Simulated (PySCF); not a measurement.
# IrN4H12 (+3): ligand-field states, part 2 of 2

PySCF 2.14.0. Atoms count from 0. The steps go on from the part before.

## Step 5: Ligand-field states: state-averaged CASSCF (bond length × 1.04)

Job settings and geometry (Å):

```
{"job": {"kind": "lf", "basis": {"metal": "x2c-TZVPall", "ligand": "x2c-SVPall"}, "nevpt": true, "reuse": true}, "charge": 3, "metal": "Ir", "open_shell": "d6"}
Ir     0.000000     0.000000     0.000000
N      1.194884     1.194884     1.194884
H      1.035529     1.035529     2.189677
H      2.189677     1.035530     1.035530
H      1.035530     2.189677     1.035530
N     -1.194884    -1.194884     1.194884
H     -1.035529    -1.035529     2.189677
H     -2.189677    -1.035530     1.035530
H     -1.035530    -2.189677     1.035530
N     -1.194884     1.194884    -1.194884
H     -1.035529     1.035529    -2.189677
H     -2.189677     1.035530    -1.035530
H     -1.035530     2.189677    -1.035530
N      1.194884    -1.194884    -1.194884
H      1.035529    -1.035529    -2.189677
H      2.189677    -1.035530    -1.035530
H      1.035530    -2.189677    -1.035530
```

Level: state-averaged CASSCF of the metal d shell, SC-NEVPT2 on the averaged canonical orbitals, state-interaction spin-orbit coupling.

Output:

```text
basis functions 197, electrons 114, active (6e, 5o)
start from the orbitals of the previous structure
stage 1: DIIS on the effective Fock matrix, level shift 0.30
cycle   1  E = -18044.8335912486  dE = -1.804e+04  max|g| = 4.771e+01
cycle   2  E = -18049.8977940950  dE = -5.064e+00  max|g| = 4.938e-01
cycle   3  E = -18050.0803194527  dE = -1.825e-01  max|g| = 1.016e-01
cycle   4  E = -18050.0979395401  dE = -1.762e-02  max|g| = 5.242e-02
cycle   5  E = -18050.1030665648  dE = -5.127e-03  max|g| = 1.902e-02
cycle   6  E = -18050.1038991751  dE = -8.326e-04  max|g| = 1.257e-02
cycle   7  E = -18050.1040546310  dE = -1.555e-04  max|g| = 6.916e-03
cycle   8  E = -18050.1040876940  dE = -3.306e-05  max|g| = 3.504e-03
cycle   9  E = -18050.1040950818  dE = -7.388e-06  max|g| = 1.877e-03
cycle  10  E = -18050.1040966088  dE = -1.527e-06  max|g| = 9.610e-04
cycle  11  E = -18050.1040969416  dE = -3.328e-07  max|g| = 4.524e-04
cycle  12  E = -18050.1040970183  dE = -7.674e-08  max|g| = 2.174e-04
cycle  13  E = -18050.1040970350  dE = -1.663e-08  max|g| = 1.007e-04
cycle  14  E = -18050.1040970383  dE = -3.358e-09  max|g| = 4.513e-05
cycle  15  E = -18050.1040970392  dE = -8.367e-10  max|g| = 2.068e-05
cycle  16  E = -18050.1040970393  dE = -1.855e-10  max|g| = 9.131e-06
converged average energy = -18050.1040970393

 mult deg   label        CASSCF/cm-1   NEVPT2/cm-1
   3   3   3T1                 0.0           0.0
   1   2   1E               5429.3        4725.3
   5   2   5E              -1133.8        5664.0
   1   3   1T2              8936.6        7154.5
   1   1   1A1             15194.1       13712.3
   3   3   3T1             11560.5       15973.4
   3   3   3T2             12421.6       16768.5
   3   2   3E              13000.7       18286.4
   3   1   3A1             17330.2       20333.7
   3   1   3A2             17959.1       21173.1
   1   3   1T2             17975.5       21982.3
   5   3   5T2             13072.9       22677.6
   3   2   3E              19321.4       22786.9
   1   3   1T1             20499.5       24072.2
   1   1   1A2             21654.7       25050.1
   3   3   3T2             23468.0       26489.0
   3   3   3T1             22893.7       26616.8
   1   2   1E              25298.7       27444.1
   1   1   1A1             33127.7       32581.2
   1   3   1T1             31001.0       32640.4
   3   2   3E              27490.6       33639.8
   1   3   1T2             32957.0       35015.1
   3   3   3T2             28386.3       35497.1
   3   3   3T1             29592.8       37094.2
   3   3   3T2             33570.8       40685.8
   3   3   3T1             35633.4       40686.1
   1   3   1T2             34252.6       40838.1
   1   2   1E              34886.0       41659.9
   1   1   1A1             35676.9       42010.4
   1   1   1A2             39967.2       44688.1
   3   1   3A2             44731.9       47334.0
   1   3   1T2             44085.7       48754.7
   1   3   1T1             44961.4       49381.2
   3   3   3T1             46594.1       52600.6
   1   2   1E              50006.3       53112.8
   3   3   3T1             52746.4       58797.9
   3   3   3T2             55517.0       62371.5
   1   3   1T2             61231.0       62525.2
   1   3   1T1             55363.1       63293.6
   1   2   1E              63923.3       63348.1
   1   3   1T2             66566.6       70413.7
   1   1   1A1             66336.5       71570.1
   1   1   1A1             85376.2       86439.6

spin-orbit levels / cm-1
      0.00  x2  3T1 0.77 5E 0.15
    304.74  x1  3T1 0.66 5E 0.25 1A1 0.05
    385.82  x3  3T1 0.80 5E 0.09 1T2 0.04
    757.31  x3  3T1 0.70 5E 0.23
   5566.39  x2  1E 0.78 3T2 0.15
   7724.69  x3  1T2 0.70 3T1 0.10 3A2 0.05
   8880.08  x1  5E 0.97
   9427.67  x3  5E 0.85 3T1 0.10
   9959.60  x2  5E 0.78 3T1 0.17
  10269.88  x3  5E 0.71 3T1 0.21
  10345.64  x1  5E 0.68 3T1 0.20 1A1 0.05
  15025.89  x1  1A1 0.61 3T1 0.23 3T1 0.08
  17838.57  x2  3T1 0.54 3T2 0.21 5T2 0.11
  17838.58  x1  3T1 0.54 3T2 0.21 5T2 0.11
  18105.00  x2  3T1 0.82 5T2 0.08 1E 0.03
  18506.84  x3  3T2 0.62 5T2 0.25 3T1 0.06
  18915.04  x3  3T2 0.31 5T2 0.21 3T1 0.19
  18993.40  x3  3T1 0.72 5T2 0.12 3T2 0.09
  19223.68  x1  3T2 0.96
  19407.91  x2  3T2 0.51 5T2 0.16 1E 0.13
  20529.07  x1  3T1 0.49 1A1 0.14 5T2 0.13
  20909.80  x3  3E 0.89 3T2 0.04
  21249.90  x3  3E 0.80 1T2 0.03
  22161.97  x3  3A2 0.38 3T2 0.27 5T2 0.13
  22596.98  x3  3A1 0.77 3T1 0.10 3T1 0.04
  23629.02  x3  3E 0.49 5T2 0.31 3A2 0.04
  23743.25  x3  3E 0.53 5T2 0.19 1T1 0.10
```

Run time: 19 s. Hardware: 1 thread of Arm Neoverse V2, shared host; peak memory 0.58 GiB.

Warnings kept with the result: strongly covalent, metal-shell active space is small for this complex.

Key values:

```tsv
quantity	value
spin-orbit constant ζ	3199 cm⁻¹
```

Powder susceptibility:

```tsv
T (K)	χT (cm³ K/mol)	μ(eff)
2	0.009	0.27
20	0.089	0.84
100	0.444	1.89
300	1.079	2.94
```

## Step 6: Ligand-field states: state-averaged CASSCF (bond length × 1.08)

Job settings and geometry (Å):

```
{"job": {"kind": "lf", "basis": {"metal": "x2c-TZVPall", "ligand": "x2c-SVPall"}, "nevpt": true, "reuse": true}, "charge": 3, "metal": "Ir", "open_shell": "d6"}
Ir     0.000000     0.000000     0.000000
N      1.240841     1.240841     1.240842
H      1.081486     1.081486     2.235634
H      2.235634     1.081487     1.081487
H      1.081487     2.235634     1.081487
N     -1.240841    -1.240841     1.240842
H     -1.081486    -1.081486     2.235634
H     -2.235634    -1.081487     1.081487
H     -1.081487    -2.235634     1.081487
N     -1.240841     1.240841    -1.240842
H     -1.081486     1.081486    -2.235634
H     -2.235634     1.081487    -1.081487
H     -1.081487     2.235634    -1.081487
N      1.240841    -1.240841    -1.240842
H      1.081486    -1.081486    -2.235634
H      2.235634    -1.081487    -1.081487
H      1.081487    -2.235634    -1.081487
```

With the program's defaults for keys left out, this is: state-averaged CASSCF of the metal d shell, SC-NEVPT2 on the averaged canonical orbitals, state-interaction spin-orbit coupling.

Output:

```text
basis functions 197, electrons 114, active (6e, 5o)
start from the orbitals of the previous structure
stage 1: DIIS on the effective Fock matrix, level shift 0.30
cycle   1  E = -18049.2627156135  dE = -1.805e+04  max|g| = 2.043e+01
cycle   2  E = -18050.0947436894  dE = -8.320e-01  max|g| = 2.214e-01
cycle   3  E = -18050.1254766438  dE = -3.073e-02  max|g| = 3.806e-02
cycle   4  E = -18050.1288221522  dE = -3.346e-03  max|g| = 1.892e-02
cycle   5  E = -18050.1293269661  dE = -5.048e-04  max|g| = 9.698e-03
cycle   6  E = -18050.1294571518  dE = -1.302e-04  max|g| = 5.243e-03
cycle   7  E = -18050.1294834311  dE = -2.628e-05  max|g| = 2.669e-03
cycle   8  E = -18050.1294886888  dE = -5.258e-06  max|g| = 1.556e-03
cycle   9  E = -18050.1294898035  dE = -1.115e-06  max|g| = 8.317e-04
cycle  10  E = -18050.1294900837  dE = -2.803e-07  max|g| = 4.150e-04
cycle  11  E = -18050.1294901486  dE = -6.485e-08  max|g| = 1.962e-04
cycle  12  E = -18050.1294901617  dE = -1.314e-08  max|g| = 9.805e-05
cycle  13  E = -18050.1294901645  dE = -2.798e-09  max|g| = 4.522e-05
cycle  14  E = -18050.1294901651  dE = -5.821e-10  max|g| = 2.076e-05
cycle  15  E = -18050.1294901652  dE = -1.310e-10  max|g| = 9.494e-06
converged average energy = -18050.1294901652

 mult deg   label        CASSCF/cm-1   NEVPT2/cm-1
   3   3   3T1                 0.0           0.0
   5   2   5E              -3254.6        3385.0
   1   2   1E               5926.0        5278.9
   1   3   1T2              8758.5        7163.1
   1   1   1A1             14724.9       13732.3
   3   3   3T1              9954.9       14255.2
   3   3   3T2             10766.2       15057.9
   3   2   3E              11213.2       16401.0
   3   1   3A1             15307.4       18362.3
   5   3   5T2              9046.5       18662.3
   3   1   3A2             15712.7       19044.8
   1   3   1T2             16554.5       20502.5
   3   2   3E              17262.2       20968.4
   1   3   1T1             18926.2       22522.9
   1   1   1A2             19713.7       23241.9
   3   3   3T1             20606.5       24962.1
   3   3   3T2             21509.5       25601.7
   1   2   1E              23438.8       25628.7
   3   2   3E              24498.4       30363.0
   3   3   3T2             25198.1       31416.5
   1   3   1T1             29667.4       31537.9
   1   1   1A1             31806.2       32545.0
   3   3   3T1             25885.7       33420.4
   1   3   1T2             31704.0       33839.0
   3   3   3T2             29881.5       37109.0
   1   3   1T2             30422.0       37308.9
   1   1   1A1             32430.4       37455.8
   3   3   3T1             32201.5       37531.5
   1   2   1E              31449.4       38261.8
   1   1   1A2             37092.9       41706.2
   3   1   3A2             41812.7       44418.8
   1   3   1T2             40428.4       45252.6
   1   3   1T1             41354.0       46238.8
   3   3   3T1             42580.2       48899.6
   1   2   1E              47179.3       50251.2
   3   3   3T1             48536.5       53840.3
   3   3   3T2             50570.8       57386.5
   1   3   1T1             50324.3       57914.0
   1   3   1T2             58027.5       60399.8
   1   2   1E              61777.4       61131.3
   1   3   1T2             62406.3       65139.6
   1   1   1A1             60938.9       68247.7
   1   1   1A1             81304.5       80705.5

spin-orbit levels / cm-1
      0.00  x2  3T1 0.68 5E 0.23
    285.52  x1  3T1 0.56 5E 0.34 1A1 0.05
    496.88  x3  3T1 0.72 5E 0.14 1T2 0.04
    818.17  x3  3T1 0.59 5E 0.33
   6297.85  x2  1E 0.69 3T2 0.18 5E 0.03
   7389.40  x1  5E 0.97
   7785.59  x3  1T2 0.51 5E 0.26 3T1 0.10
   8308.19  x3  5E 0.54 3T1 0.18 1T2 0.10
   9021.92  x2  5E 0.66 3T1 0.24
   9401.80  x3  5E 0.59 3T1 0.30 3T1 0.03
   9450.21  x1  5E 0.58 3T1 0.27 1A1 0.06
  15092.09  x1  1A1 0.45 3T1 0.33 5T2 0.10
  16283.00  x1  3T1 0.35 5T2 0.24 3T2 0.23
  16283.02  x2  3T1 0.35 5T2 0.24 3T2 0.23
  16808.88  x2  3T1 0.70 5T2 0.15 1E 0.07
  16917.03  x1  3T2 0.50 5T2 0.36 3T1 0.05
  16917.04  x2  3T2 0.50 5T2 0.36 3T1 0.05
  17568.61  x2  3T1 0.29 5T2 0.24 1T2 0.20
  17568.62  x1  3T1 0.29 5T2 0.24 1T2 0.20
  17829.45  x2  3T1 0.62 5T2 0.21 3T2 0.09
  17829.46  x1  3T1 0.62 5T2 0.21 3T2 0.09
  18108.91  x1  3T2 0.95
  18292.44  x2  3T2 0.37 5T2 0.19 1E 0.15
  19673.93  x3  3E 0.86 3T2 0.05
  20021.88  x1  3T1 0.28 1A1 0.24 5T2 0.17
  20117.89  x3  3E 0.67 3T2 0.09 3T2 0.04
  20746.46  x3  3T2 0.34 3A2 0.23 5T2 0.14
  21154.06  x3  3A1 0.67 3T1 0.14 5T2 0.07
  21866.70  x3  3E 0.36 5T2 0.35 3A2 0.07
  22156.91  x3  3E 0.40 5T2 0.21 3T2 0.09
```

It took 19 s on 1 thread of Arm Neoverse V2, shared host; peak memory 0.58 GiB.

Warnings kept with the result: strongly covalent, metal-shell active space is small for this complex.

Key values:

```tsv
quantity	value
spin-orbit constant ζ	3341 cm⁻¹
```

Powder susceptibility:

```tsv
T (K)	χT (cm³ K/mol)	μ(eff)
2	0.008	0.26
20	0.082	0.81
100	0.411	1.81
300	1.131	3.01
```

## Step 7: Ligand field across the series

From the NEVPT2 states (cm⁻¹; the spread is that of the fitted one-electron ligand-field levels):

```tsv
step	setting	ground state	next state	orbital spread	Racah B	ζ	μ(eff), 300 K
2	as given	3T1	1E at 4089	20418	568	3021	3.05
3	bond length × 0.92	3T1	1E at 2652	25850	454	2517	2.87
4	bond length × 0.96	3T1	1E at 3388	23038	513	2796	3.23
5	bond length × 1.04	3T1	1E at 4725	18008	613	3199	2.94
6	bond length × 1.08	3T1	5E at 3385	15845	645	3341	3.01
```

## Step 8: Results

This closing draws on all 2 parts.

| quantity | value |
| --- | --- |
| spin-orbit constant ζ (step 2, state-averaged CASSCF) | 3021 cm⁻¹ |
| ground multiplicity, μ(eff) at 300 K (step 2, 4 donors at 1.99 Å) | 3, 3.05 μB |
| ground multiplicity, μ(eff) at 300 K (step 3, 4 donors at 1.83 Å) | 3, 2.87 μB |
| ground multiplicity, μ(eff) at 300 K (step 4, 4 donors at 1.91 Å) | 3, 3.23 μB |
| ground multiplicity, μ(eff) at 300 K (step 5, 4 donors at 2.07 Å) | 3, 2.94 μB |
| ground multiplicity, μ(eff) at 300 K (step 6, 4 donors at 2.15 Å) | 3, 3.01 μB |

In step 2, χT goes from 0.01 at 2 K to 1.16 cm³ K/mol at 300 K, as higher levels fill or mix in. In step 3 ζ is 58 % of the free ion's 4340 cm⁻¹: an effective value, diluted by mixing with the ligands. In step 5 the ground spin is not settled: NEVPT2 puts multiplicity 3 lowest, 4725 cm⁻¹ below multiplicity 1, and CASSCF favours 5. In step 6 the ground spin is not settled: NEVPT2 puts multiplicity 3 lowest, 3385 cm⁻¹ below multiplicity 5, and CASSCF favours 5. The spread of the ligand-field levels runs from 15845 cm⁻¹ (bond length × 1.08) to 25850 cm⁻¹ (bond length × 0.92); μ(eff) at 300 K: 2.87 to 3.23 μB. The bonding is strongly covalent, and an active space of the metal's shell alone is small for it, so these values are rough.
